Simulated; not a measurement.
C₃H₆Cl₂, SMILES CC(Cl)CCl, energies of removing a hydrogen

Computed with the DFT code, driven from Python.

`c3h6cl2_bde.py`:
```python
'''Cost of removing each kind of hydrogen from C3H6Cl2, fragments frozen.'''

import dft as az


def single_point(molecule, charge=0, unpaired=0):
    calc = (
        molecule.calculation()
        .basis(gaussian='def2-SVP')
        .functional('pbe0')
        .scf(lower_state_search='off')
    )
    if charge:
        calc = calc.charge(charge)
    if unpaired:
        calc = calc.spin('collinear', total=unpaired)
    return calc.run(threads=1).report['free_energy_ev']

def without(molecule, index):
    rest = az.Crystal.molecule()
    for i, site in enumerate(molecule.cartesian_sites):
        if i != index:
            rest = rest.atom(site.symbol, site.position_ang)
    return rest


def main() -> None:
    geometry = (
        az.Crystal.molecule()
        .atom('C', (-0.9614, -0.7009, 0.5273))
        .atom('C', (0.3803, -0.0439, 0.4539))
        .atom('Cl', (1.5621, -1.3427, 0.6867))
        .atom('C', (0.7535, 0.6725, -0.8727))
        .atom('Cl', (-0.3657, 2.077, -1.1354))
        .atom('H', (-1.7877, 0.1276, 0.4537))
        .atom('H', (-1.1444, -1.3615, -0.3013))
        .atom('H', (-1.1213, -1.1759, 1.4521))
        .atom('H', (0.5167, 0.6735, 1.3315))
        .atom('H', (1.7144, 1.0252, -0.8747))
        .atom('H', (0.5188, -0.0081, -1.7006))
    )

    whole = single_point(geometry, 0)
    hydrogen = single_point(az.Crystal.molecule().atom('H', (0, 0, 0)), 0, 1)
    print(f'E(molecule) = {whole:.5f} eV, E(H) = {hydrogen:.5f} eV')
    for index in [7, 8, 10]:
        radical = single_point(without(geometry, index), 0, 1)
        print(f'H{index}: homolysis {23.060548 * (radical + hydrogen - whole):.1f} kcal/mol')
        anion = single_point(without(geometry, index), -1)
        print(f'H{index}: loss of a proton {23.060548 * (anion - whole):.1f} kcal/mol')


if __name__ == '__main__':
    main()
```

Output of `python c3h6cl2_bde.py`:
```text
E(molecule) = -28231.90828 eV, E(H) = -13.61361 eV
H7: homolysis 113.9 kcal/mol
H7: loss of a proton 420.5 kcal/mol
H8: homolysis 104.6 kcal/mol
H8: loss of a proton 411.0 kcal/mol
H10: homolysis 108.1 kcal/mol
H10: loss of a proton 410.1 kcal/mol
```

These settings explore the input space; basis and method may be short of convergence. The geometry is a force-field or estimated start, not a minimum of this method, and the basis set is short of its limit. All parts are taken at fixed geometry, without zero-point energy. Anions want diffuse functions, which this basis lacks. Run time: 26 s on 1 thread of Arm Neoverse V1 (shared host), peak memory 0.28 GiB.
